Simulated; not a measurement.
# Hf2TiN3: properties of a relaxed candidate, part 3 of 3

Aim: for this structure of Hf2TiN3, see whether it has a gap, which orbitals make up the states near it and how charge is shared, tighten the relaxation and compute its phonons.

DFT PBE, scalar-relativistic, plane waves, PAW.

### Step 5. Changing settings: occupations.method gaussian, occupations.width 0.001

The input, input.yaml:

```yaml
crystal:
  lattice:
    - [-1.5799697335, 1.5799697335, 6.72554824]
    - [1.5799697335, -1.5799697335, 6.72554824]
    - [1.5799697335, 1.5799697335, -6.72554824]
  atoms:
    - { symbol: Hf, position: [0.6595732468, 0.6595732468, 0.0] }
    - { symbol: Hf, position: [0.3404267532, 0.3404267532, 0.0] }
    - { symbol: Ti, position: [0.0, 0.0, 0.0] }
    - { symbol: "N", position: [0.1667695994, 0.1667695994, 0.0] }
    - { symbol: "N", position: [0.8332304006, 0.8332304006, 0.0] }
    - { symbol: "N", position: [0.5, 0.5, 0.0] }
basis:
  ecutwfc: 420
kpoints:
  mp_grid: { grid: [16, 16, 16] }
hamiltonian:
  xc: pbe
scf:
  occupations: { method: gaussian, width: 0.001 }
output:
  forces: true
  eigenvalues: true
  stress: true
```

The run is started by

```bash
> dft run input.yaml --threads 4 --pin off --max-ram 8192MiB --backend cpu --events-out ev --progress --plain --runs-dir out
```

Standard output, shortened:

```text
Warning: RAYON_NUM_THREADS=4 ignored (pool sized by the plan → 4); use --threads N
[...]
Pseudopotentials: kind: paw
Pseudopotential: Hf, paw, valence charge 26, recommended cutoff 420 eV (normal), Hf.paw
Pseudopotential: Ti, paw, valence charge 12, recommended cutoff 420 eV (normal), Ti.paw
Pseudopotential: N, paw, valence charge 5, recommended cutoff 420 eV (normal), N.paw
Functional definition: PBE
[...]
Crystal: 6 atoms, lattice volume = 67.156 Å³
[...]
  atom   3  Ti     0.00000000     0.00000000     0.00000000
  atom   4  N     -0.00000000     0.00000000     0.01631140
  atom   5  N     -0.00000000     0.00000000    -0.01631140
  atom   6  N      0.00000000     0.00000000    -0.00000000
[...]
--- Stress (GPa, compression-positive) ---
       -0.169389       0.000000       0.000000
        0.000000      -0.169389      -0.000000
       -0.000000      -0.000000      -0.467594
  P = ⅓ Tr σ = -0.2688 GPa (-2.688 kbar)
--- Band table (eV; the first three rows and the last of 349) ---
[...]
```

Wall time 14 s (4 threads of Arm Neoverse V2, shared host); peak memory 1 GiB.

```tsv
run	ending	energy change	pressure (GPa)	gap (eV)	force (eV/Å)	cycles	time
step 4	converged	0	0.0	0.00	0.00	52	2 min
variant	converged	-0.2 meV/atom (σ→0)	-0.3	0.00	0.04	6	14 s
```

Changing the smearing moves the energy by -0.2 meV/atom (σ→0 values), and the largest force goes from 0.00 to 0.04 eV/Å.

### Step 6. Linear response at Γ

The input, input.yaml:

```yaml
crystal:
  lattice:
    - [-1.5799697335, 1.5799697335, 6.72554824]
    - [1.5799697335, -1.5799697335, 6.72554824]
    - [1.5799697335, 1.5799697335, -6.72554824]
  atoms:
    - { symbol: Hf, position: [0.6595732468, 0.6595732468, 0.0] }
    - { symbol: Hf, position: [0.3404267532, 0.3404267532, 0.0] }
    - { symbol: Ti, position: [0.0, 0.0, 0.0] }
    - { symbol: "N", position: [0.1667695994, 0.1667695994, 0.0] }
    - { symbol: "N", position: [0.8332304006, 0.8332304006, 0.0] }
    - { symbol: "N", position: [0.5, 0.5, 0.0] }
basis:
  ecutwfc: 420
kpoints:
  mp_grid: { grid: [16, 16, 16] }
hamiltonian:
  xc: pbe
scf:
  occupations: { method: fermi_dirac, width: 0.15 }
output:
  eigenvalues: true
phonons:
  method: dfpt
  eigenvectors: true
```

The run is started by

```bash
> dft run input.yaml --threads 4 --pin off --max-ram 8192MiB --backend cpu --events-out ev --progress --plain --runs-dir out
```

Standard output:

```text
Warning: RAYON_NUM_THREADS=4 ignored (pool sized by the plan → 4); use --threads N
band count auto-derived: 49 (N_el = 79.0; filled up to band 40; 48 by the electrons, moments and atoms)
zone centre: on kpoints.mp_grid the ground state, and the responses unless they are solved on pairs of k-points, stand on 621 of the mesh's 4096 k-points, reduced under 4 symmetry operations, with k and −k counted as one. Each operation leaves every solved displacement unchanged or reverses it
Engine: dft, aarch64-unknown-linux-gnu
Pseudopotentials: kind: paw
Pseudopotential: Hf, paw, valence charge 26, recommended cutoff 420 eV (normal), Hf.paw
Pseudopotential: Ti, paw, valence charge 12, recommended cutoff 420 eV (normal), Ti.paw
Pseudopotential: N, paw, valence charge 5, recommended cutoff 420 eV (normal), N.paw
Functional definition: PBE
  parameter kappa = 0.804
  parameter beta = 0.06672455060314922
  exchange = pbe_x(kappa = kappa, mu = beta*pi^2/3)
  correlation = pbe_c(beta = beta)
Crystal: 6 atoms, lattice volume = 67.156 Å³
Basis set: ecut = 420 eV, 1315 PW (Γ), exchange–correlation on 96×96×96 points (8 copies of the dense FFT grid, shifted against one another)
Bands: 49, of which v1, the nominal top of the filled ones, is band 40 counted from 1 (39 counted from 0)
Symmetry: 16 space group operations
k-points: 621 of 4096 (irreducible under 4 space group operations, time reversal used)
Non-local potential: Hf, projectors of the file, l = 0: 3, l = 1: 2, l = 2: 2, l = 3: 3
Non-local potential: Ti, projectors of the file, l = 0: 3, l = 1: 2, l = 2: 3, l = 3: 1
Non-local potential: N, projectors of the file, l = 0: 2, l = 1: 2, l = 2: 1
PAW form: soft (Blöchl's): semilocal exchange-correlation on the pseudo side does not see the compensation charge
PAW one-centre angular grid: Hf, 590 points (default); XC on 64 Gauss nodes
PAW one-centre angular grid: Ti, 590 points (default); XC on 64 Gauss nodes
PAW one-centre angular grid: N, 110 points (default); XC on 64 Gauss nodes
Initial density: superposition of atomic densities (neutral atoms: chi_scale 0, normalization atom), corrected by the library's trained network
Initial wavefunctions: pseudopotential atomic-orbital guess
Functional: x = pbe(κ = 0.804, μ = 0.2195149727645171), c = pbe(β = 0.06672455060314922)
SCF iter   1: F=—  HF=-35104.499617 eV  |F-HF|=—  |Δ(HF+E_count)|=         —  Δρ=4.23e-3  dr2=1.37e-2  ethr=1.77e-3  ⟨swp⟩=4.7  Hψ=92597  notcnv=0
preconditioner: auto → Kerker (q_TF=auto, 2.803 Å⁻¹)  [metal: Δε(μ)=0.005 eV  Ē_g=17.955 eV  σ=0.150 eV  W_gap=0.01  n_scr=22 (ndim 8)  ℏωp=38.7 eV  f_vac=0.000  D(μ)=2.17/eV (n_scr^D=12)]
SCF iter   2: F=—  HF=-35104.497276 eV  |F-HF|=—  |Δ(HF+E_count)|=   2.34e-3  Δρ=2.03e-3  dr2=3.57e-3  ethr=1.73e-5  ⟨swp⟩=2.0  Hψ=44801  notcnv=0
SCF iter   3: F=—  HF=-35104.496565 eV  |F-HF|=—  |Δ(HF+E_count)|=   7.11e-4  Δρ=5.24e-4  dr2=2.79e-4  ethr=4.51e-6  ⟨swp⟩=2.0  Hψ=44720  notcnv=0
SCF iter   4: F=—  HF=-35104.496551 eV  |F-HF|=—  |Δ(HF+E_count)|=   1.41e-5  Δρ=2.03e-4  dr2=3.98e-5  ethr=3.53e-7  ⟨swp⟩=2.1  Hψ=51567  notcnv=0
SCF iter   5: F=—  HF=-35104.496498 eV  |F-HF|=—  |Δ(HF+E_count)|=   5.31e-5  Δρ=1.14e-4  dr2=8.16e-6  ethr=5.04e-8  ⟨swp⟩=2.3  Hψ=55424  notcnv=0
SCF iter   6: F=—  HF=-35104.496496 eV  |F-HF|=—  |Δ(HF+E_count)|=   1.27e-6  Δρ=2.59e-5  dr2=9.16e-7  ethr=1.03e-8  ⟨swp⟩=2.0  Hψ=36794  notcnv=0
SCF iter   7: F=—  HF=-35104.496477 eV  |F-HF|=—  |Δ(HF+E_count)|=   1.93e-5  Δρ=8.56e-6  dr2=1.27e-7  ethr=1.16e-9  ⟨swp⟩=2.1  Hψ=50109  notcnv=0
SCF iter   8: F=—  HF=-35104.496477 eV  |F-HF|=—  |Δ(HF+E_count)|=   3.46e-8  Δρ=2.16e-6  dr2=1.23e-8  ethr=1.61e-10  ⟨swp⟩=2.0  Hψ=48476  notcnv=0
SCF iter   9: F=—  HF=-35104.496477 eV  |F-HF|=—  |Δ(HF+E_count)|=  7.42e-10  Δρ=8.14e-7  dr2=1.37e-9  ethr=1.56e-11  ⟨swp⟩=2.0  Hψ=53170  notcnv=0
SCF iter  10: F=—  HF=-35104.496477 eV  |F-HF|=—  |Δ(HF+E_count)|=  5.68e-10  Δρ=2.28e-7  dr2=9.14e-11  ethr=1.74e-12  ⟨swp⟩=2.0  Hψ=46822  notcnv=0
SCF iter  11: F=-35104.496477 eV  HF=-35104.496477 eV  |F-HF|=0.00e0  |Δ(HF+E_count)|=  1.46e-11  Δρ=7.76e-8  dr2=5.58e-12  ethr=1.00e-12  ⟨swp⟩=5.3  Hψ=158629  notcnv=0
the search or the solves at the SCF's close seem to have found levels that the self-consistency loop had missed (the run counts 2). By its estimate they hold under 1e-12 electrons; where the run keeps them, the occupations were computed again with them
SCF 1 converged in 11 iterations: F = -35104.496477 eV  dr2 = 5.58e-12
DFPT response loops at Γ: preconditioner auto → Kerker (q_TF=auto, 2.803 Å⁻¹) (partly filled bands, converged f_vac=0.000); β = 1.00, the filter's whole step (`scf.mixing.beta` (0.50) is not read by the response loops under this deck's `scf.mixing.preconditioner`; to damp them name `kerker` or `kerker_dos`, under which they read `scf.mixing.beta`, and type it under 1.00, their step now; both keys bind the ground state too); Broyden in place of MSR1
the response loops of the zone centre start from zero, take more passes and end by a threshold: the memory limit or budget leaves too little room for the subspace of the ground state's own states beside the solves, or none could be made (phonons.method)
```

Wall time 34 min (4 threads of Arm Neoverse V2, shared host).

It was stopped at the time limit.

### Step 7. Outcome

The summary covers parts 1 to 3.

| quantity | value |
| --- | --- |
| gap | none (metal) |
| states at the Fermi level | 2.19 per eV per cell |
| Bader charges | Hf +2.03, Ti +1.58, N -1.89 to -1.86 e |

What this shows: Bands cross the Fermi level: a metal at this level of theory. Of the projected weight within 0.25 eV of the Fermi level, the largest part is Ti 3d (53 %) and Hf 5d (31 %). Bader charges go up to 2.0 e. Spin-orbit coupling is left out, which matters for the bands of Hf. The final runs have no spin polarisation, so a magnetic state may lie lower.
